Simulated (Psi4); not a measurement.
# U-wB97X-V/def2-TZVPP run of GeH3 (SMILES [GeH3]), part 2 of 2

Psi4 1.11. The steps go on from the part before.

**3. The distorted shape, same level**

The input, input.json:

```json
{
 "schema_name": "qcschema_input",
 "schema_version": 1,
 "molecule": {
  "schema_name": "qcschema_molecule",
  "schema_version": 2,
  "symbols": ["Ge", "H", "H", "H"],
  "geometry": [0.57602821, -0.61158907, -0.32405024, 2.16415404, -0.16655857, 2.07155557, -1.49775724, -2.5958015, 0.14705849, -0.73094607, 2.25293149, -1.45282144],
  "molecular_charge": 0,
  "molecular_multiplicity": 2,
  "fix_symmetry": "c1"
 },
 "driver": "energy",
 "model": {
  "method": "wb97x-v",
  "basis": "def2-TZVPP"
 },
 "keywords": {
  "reference": "uks",
  "puream": true,
  "e_convergence": 1e-09,
  "d_convergence": 1e-08,
  "scf_type": "pk",
  "dft_radial_points": 99,
  "dft_spherical_points": 590,
  "maxiter": 100
 }
}
```

The run is started by

```
psi4 --qcschema input.json -n 1 --memory 2200MB
```

stdout:

```text
Psi4 1.11 release

   => Loading Basis Set <=

    Name: DEF2-TZVPP
    Role: ORBITAL
    Keyword: BASIS

         ---------------------------------------------------------
                                   SCF
                              UKS Reference
                        1 Threads,   2098 MiB Core
         ---------------------------------------------------------

  ==> Geometry <==

    Molecular point group: c1
    Full point group: C1

    Geometry (in Bohr), charge = 0, multiplicity = 2:

       Center              X                  Y                   Z               Mass
    ------------   -----------------  -----------------  -----------------  -----------------
         GE           0.023480011293    -0.017359353742    -0.022763671517    73.921177761000
         H            1.611605841293     0.427671146258     2.372842138483     1.007825032230
         H           -2.050305438707    -2.001571783742     0.448345058483     1.007825032230
         H           -1.283494268707     2.847161206258    -1.151534871517     1.007825032230

  Running in c1 symmetry.

  Rotational constants: A =      4.27572  B =      3.62132  C =      2.33886 [cm^-1]
  Rotational constants: A = 128182.90588  B = 108564.38750  C =  70117.35438 [MHz]
  Nuclear repulsion =   32.167327858341771

  Charge       = 0
  Multiplicity = 2
  Electrons    = 35
  Nalpha       = 18
  Nbeta        = 17

  ==> Algorithm <==

  SCF Algorithm Type is PK.
  DIIS enabled.
  MOM disabled.
  Fractional occupation disabled.
  Guess Type is SAD.
  Energy threshold   = 1.00e-09
  Density threshold  = 1.00e-08
  Integral threshold = 1.00e-12

  ==> Primary Basis <==

  Basis Set: DEF2-TZVPP
    Blend: DEF2-TZVPP
    Number of shells: 34
    Number of basis functions: 90
    Number of Cartesian functions: 100
    Spherical Harmonics?: true
    Max angular momentum: 3

  ==> DFT Potential <==

   => LibXC <=

    Version 7.1.2

   => Composite Functional: WB97X-V <=

    wB97X-V Hyb-GGA Exchange-Correlation Functional

    Deriv               =              1
    GGA                 =           TRUE
    Meta                =          FALSE

    Exchange Hybrid     =           TRUE
    MP2 Hybrid          =          FALSE

   => Exchange-Correlation Functionals <=

    1.0000   wB97X-V range-separated functional

   => Exact (HF) Exchange <=

    0.8330            HF,LR [omega = 0.3000]
    0.1670               HF

   => LibXC Density Thresholds  <==

    XC_HYB_GGA_XC_WB97X_V:  1.00E-14

   => VV10 Non-Local Parameters <=

    VV10 B              =     6.0000E+00
    VV10 C              =     1.0000E-02

   => Molecular Quadrature <=

    Radial Scheme          =       TREUTLER
    Pruning Scheme         =           NONE
    Nuclear Scheme         =       TREUTLER

    Blocking Scheme        =         OCTREE
    BS radius alpha        =              1
    Pruning alpha          =              1
    Radial Points          =             99
    Spherical Points       =            590
    Total Points           =         222916
    Total Blocks           =           1654
    Max Points             =            256
    Max Functions          =             90
    Weights Tolerance      =       1.00E-15

  ==> Integral Setup <==

  Using in-core PK algorithm.
   Calculation information:
      Number of atoms:                   4
      Number of AO shells:              34
      Number of primitives:             62
      Number of atomic orbitals:       100
      Number of basis functions:        90

      Integral cutoff                 1.00e-12
      Number of threads:                 1

  Performing in-core PK
  Using 25159680 doubles for integral storage.
  We computed 177030 shell quartets total.
  Whereas there are 177310 unique shell quartets.

  Computing range-separated integrals for PK
  We computed 177030 wK shell quartets total.
  Whereas there are 177310 wK unique shell quartets.

  ==> DiskJK: Disk-Based J/K Matrices <==

    J tasked:                  Yes
    K tasked:                  Yes
    wK tasked:                 Yes
    Omega:               3.000E-01
    Memory [MiB]:             1072
    Schwarz Cutoff:          1E-12

  Cached 100.0% of DFT collocation blocks in 0.489 [GiB].

  Minimum eigenvalue in the overlap matrix is 6.5217558278E-03.
  Reciprocal condition number of the overlap matrix is 1.4529827836E-03.
    Using symmetric orthogonalization.

  ==> Pre-Iterations <==

  SCF Guess: Superposition of Atomic Densities via on-the-fly atomic UHF (no occupation information).

   -------------------------
    Irrep   Nso     Nmo
   -------------------------
     A         90      90
   -------------------------
    Total      90      90
   -------------------------

  ==> Iterations <==

                        Total Energy        Delta E     RMS |[F,P]|

   @UKS iter SAD: -2074.91312046886242   -2.07491e+03   0.00000e+00
   @UKS iter   1: -2076.96071944999903   -2.04760e+00   3.39359e-02 ADIIS/DIIS
   @UKS iter   2: -2075.15565169447245    1.80507e+00   5.77113e-02 ADIIS/DIIS
   @UKS iter   3: -2078.52198022221819   -3.36633e+00   3.53933e-03 ADIIS/DIIS
   @UKS iter   4: -2078.53950220246770   -1.75220e-02   1.55673e-04 ADIIS/DIIS
   @UKS iter   5: -2078.53977110954384   -2.68907e-04   5.88260e-05 DIIS
   @UKS iter   6: -2078.53981975328952   -4.86437e-05   1.64672e-05 DIIS
   @UKS iter   7: -2078.53982648497822   -6.73169e-06   7.31579e-06 DIIS
   @UKS iter   8: -2078.53982788579924   -1.40082e-06   2.25487e-06 DIIS
   @UKS iter   9: -2078.53982800488802   -1.19089e-07   6.14030e-07 DIIS
   @UKS iter  10: -2078.53982801518214   -1.02941e-08   2.25424e-07 DIIS
   @UKS iter  11: -2078.53982801658412   -1.40199e-09   8.47720e-08 DIIS
   @UKS iter  12: -2078.53982801681605   -2.31921e-10   2.86523e-08 DIIS
   @UKS iter  13: -2078.53982801684379   -2.77396e-11   7.72715e-09 DIIS
  Energy and wave function converged.

  ==> Post-Iterations <==

   Electrons on quadrature grid:
      Nalpha   =   18.0000000433 ; deviation = 4.330e-08
      Nbeta    =   17.0000000369 ; deviation = 3.690e-08
      Ntotal   =   35.0000000802 ; deviation = 8.020e-08

   @Spin Contamination Metric:   1.480231265E-03
   @S^2 Expected:                7.500000000E-01
   @S^2 Observed:                7.514802313E-01
   @S   Expected:                5.000000000E-01
   @S   Observed:                5.000000000E-01

    Orbital Energies [Eh]
    ---------------------

    Alpha Occupied:

       1A   -398.579357     2A    -49.826221     3A    -44.339577
       4A    -44.337569     5A    -44.337089     6A     -6.331061
       7A     -4.506583     8A     -4.501574     9A     -4.500810
      10A     -1.331787    11A     -1.330598    12A     -1.330594
      13A     -1.327414    14A     -1.326578    15A     -0.671283
      16A     -0.456892    17A     -0.432149    18A     -0.311557

    Alpha Virtual:

      19A      0.080097    20A      0.117615    21A      0.125383
      22A      0.229321    23A      0.254873    24A      0.254983
      25A      0.274336    26A      0.278457    27A      0.373545
      28A      0.417802    29A      0.447749    30A      0.455613
      31A      0.492265    32A      0.563911    33A      0.595037
      34A      0.713334    35A      0.769925    36A      0.781971
      37A      0.880186    38A      0.921953    39A      0.935183
      40A      0.991242    41A      0.997093    42A      1.021499
      43A      1.090569    44A      1.125998    45A      1.216487
      46A      1.257069    47A      1.317522    48A      1.319304
      49A      1.392684    50A      1.434769    51A      1.467542
      52A      1.568597    53A      1.589878    54A      1.598315
      55A      2.501373    56A      2.525262    57A      2.541656
      58A      2.700965    59A      2.709337    60A      2.729347
      61A      2.778235    62A      2.806199    63A      3.269060
      64A      3.287762    65A      3.306941    66A      3.379839
      67A      3.389279    68A      3.403984    69A      3.474105
      70A      3.568742    71A      3.622748    72A      3.653309
      73A      3.697200    74A      3.712503    75A      3.717001
      76A      3.854756    77A      3.859631    78A      3.879899
      79A      3.959080    80A      3.976266    81A      4.035804
      82A      4.054454    83A      4.111630    84A      4.161376
      85A      4.227841    86A      4.468366    87A      4.565587
      88A      5.078608    89A      5.112420    90A      6.340311

    Beta Occupied:

       1A   -398.578073     2A    -49.825683     3A    -44.337582
       4A    -44.336947     5A    -44.336629     6A     -6.329300
       7A     -4.502421     8A     -4.500730     9A     -4.500174
      10A     -1.328152    11A     -1.327754    12A     -1.327203
      13A     -1.326155    14A     -1.325399    15A     -0.644311
      16A     -0.448280    17A     -0.421958

    Beta Virtual:

      18A     -0.035299    19A      0.087827    20A      0.126241
      21A      0.135724    22A      0.244533    23A      0.264402
      24A      0.265002    25A      0.275500    26A      0.280483
      27A      0.392206    28A      0.436863    29A      0.453933
      30A      0.461855    31A      0.494510    32A      0.567757
      33A      0.599145    34A      0.715810    35A      0.776708
      36A      0.789013    37A      0.889891    38A      0.925052
      39A      0.939638    40A      1.008831    41A      1.016259
      42A      1.042148    43A      1.098554    44A      1.135883
      45A      1.229906    46A      1.272988    47A      1.327384
      48A      1.328750    49A      1.408971    50A      1.449784
      51A      1.474804    52A      1.575443    53A      1.595658
      54A      1.605560    55A      2.508314    56A      2.533956
      57A      2.549683    58A      2.711169    59A      2.718024
      60A      2.741769    61A      2.785791    62A      2.812210
      63A      3.274181    64A      3.292411    65A      3.311861
      66A      3.385119    67A      3.394437    68A      3.410214
      69A      3.479242    70A      3.574737    71A      3.627493
      72A      3.659474    73A      3.703244    74A      3.717565
      75A      3.721699    76A      3.860373    77A      3.868909
      78A      3.884839    79A      3.966256    80A      3.982870
      81A      4.042481    82A      4.062418    83A      4.116859
      84A      4.166307    85A      4.234646    86A      4.473645
      87A      4.570177    88A      5.083533    89A      5.117360
      90A      6.344930

    Final Occupation by Irrep:
              A
    DOCC [    17 ]
    SOCC [     1 ]
    NA   [    18 ]
    NB   [    17 ]

  @UKS Final Energy: -2078.53982801684379

   => Energetics <=

    Nuclear Repulsion Energy =             32.1673278583417712
    One-Electron Energy =               -2959.9726969059561270
    Two-Electron Energy =                 911.3238421657144954
    DFT Exchange-Correlation Energy =     -62.2052737517488339
    Empirical Dispersion Energy =           0.0000000000000000
    VV10 Nonlocal Energy =                  0.1469726168054276
    Total Energy =                      -2078.5398280168437850

  UHF NO Occupations:
  HONO-2 :   16  A 1.9999138
  HONO-1 :   17  A 1.9994457
  HONO-0 :   18  A 1.0000000
  LUNO+0 :   19  A 0.0005543
  LUNO+1 :   20  A 0.0000862
  LUNO+2 :   21  A 0.0000566
  LUNO+3 :   22  A 0.0000188

Computation Completed

Properties will be evaluated at   0.000000,   0.000000,   0.000000 [a0]

Properties computed using the SCF density matrix

 Multipole Moments:

 ------------------------------------------------------------------------------------
     Multipole            Electronic (a.u.)      Nuclear  (a.u.)        Total (a.u.)
 ------------------------------------------------------------------------------------

 L = 1.  Multiply by 2.5417464519 to convert [e a0] to [Debye]
 Dipole X            :          1.0319805           -0.9708335            0.0611470
 Dipole Y            :         -0.8555831            0.7177612           -0.1378218
 Dipole Z            :         -0.8835523            0.9412148            0.0576625
 Magnitude           :                                                    0.1614273

 ------------------------------------------------------------------------------------

	total time  =         31 seconds =       0.52 minutes

    Psi4 run time: 0:00:31.43
```

The result, in JSON:

```text
{
 "driver": "energy",
 "model": {
  "method": "wb97x-v",
  "basis": "def2-TZVPP"
 },
 "success": true,
 "return_result": -2078.539828016844,
 "properties": {
  "calcinfo_nbasis": 90,
  "calcinfo_nmo": 90,
  "calcinfo_nalpha": 18,
  "calcinfo_nbeta": 17,
  "calcinfo_natom": 4,
  "nuclear_repulsion_energy": 32.16732785834177,
  "return_energy": -2078.539828016844,
  "scf_one_electron_energy": -2959.972696905956,
  "scf_two_electron_energy": 911.3238421657145,
  "scf_vv10_energy": 0.14697261680542759,
  "scf_xc_energy": -62.205273751748834,
  "scf_dipole_moment": [0.0611470253066948, -0.13782184100089823, 0.057662539977055394],
  "scf_total_energy": -2078.539828016844,
  "scf_iterations": 13
 }
}
```

It took 32 s on 1 thread of Intel Xeon 6975P-C (Granite Rapids), shared host; peak memory 0.94 GiB.

**4. Summary of results**

What follows sums up all 2 parts.

Level: U-wB97X-V/def2-TZVPP.

| quantity | value |
| --- | --- |
| first shape: total energy | -2078.55233 Eh |
| first shape: dipole moment | 0.03 D |
| first shape: HOMO energy (highest over α and β) | -8.40 eV |
| first shape: LUMO energy (lowest over α and β) | -0.82 eV |
| first shape: ⟨S²⟩ | 0.751 |
| distorted shape: total energy | -2078.53983 Eh |
| distorted shape: dipole moment | 0.41 D |
| distorted shape: HOMO energy (highest over α and β) | -8.48 eV |
| distorted shape: LUMO energy (lowest over α and β) | -0.96 eV |
| distorted shape: ⟨S²⟩ | 0.751 |
| energy change with the Ge1–H4 bond stretched from 1.539 to 1.770 Å | 0.340 eV |

With the Ge1–H4 bond stretched from 1.539 to 1.770 Å the energy rises by 0.34 eV (32.8 kJ/mol). The first shape isn't relaxed at this level, so the change isn't measured from a minimum.
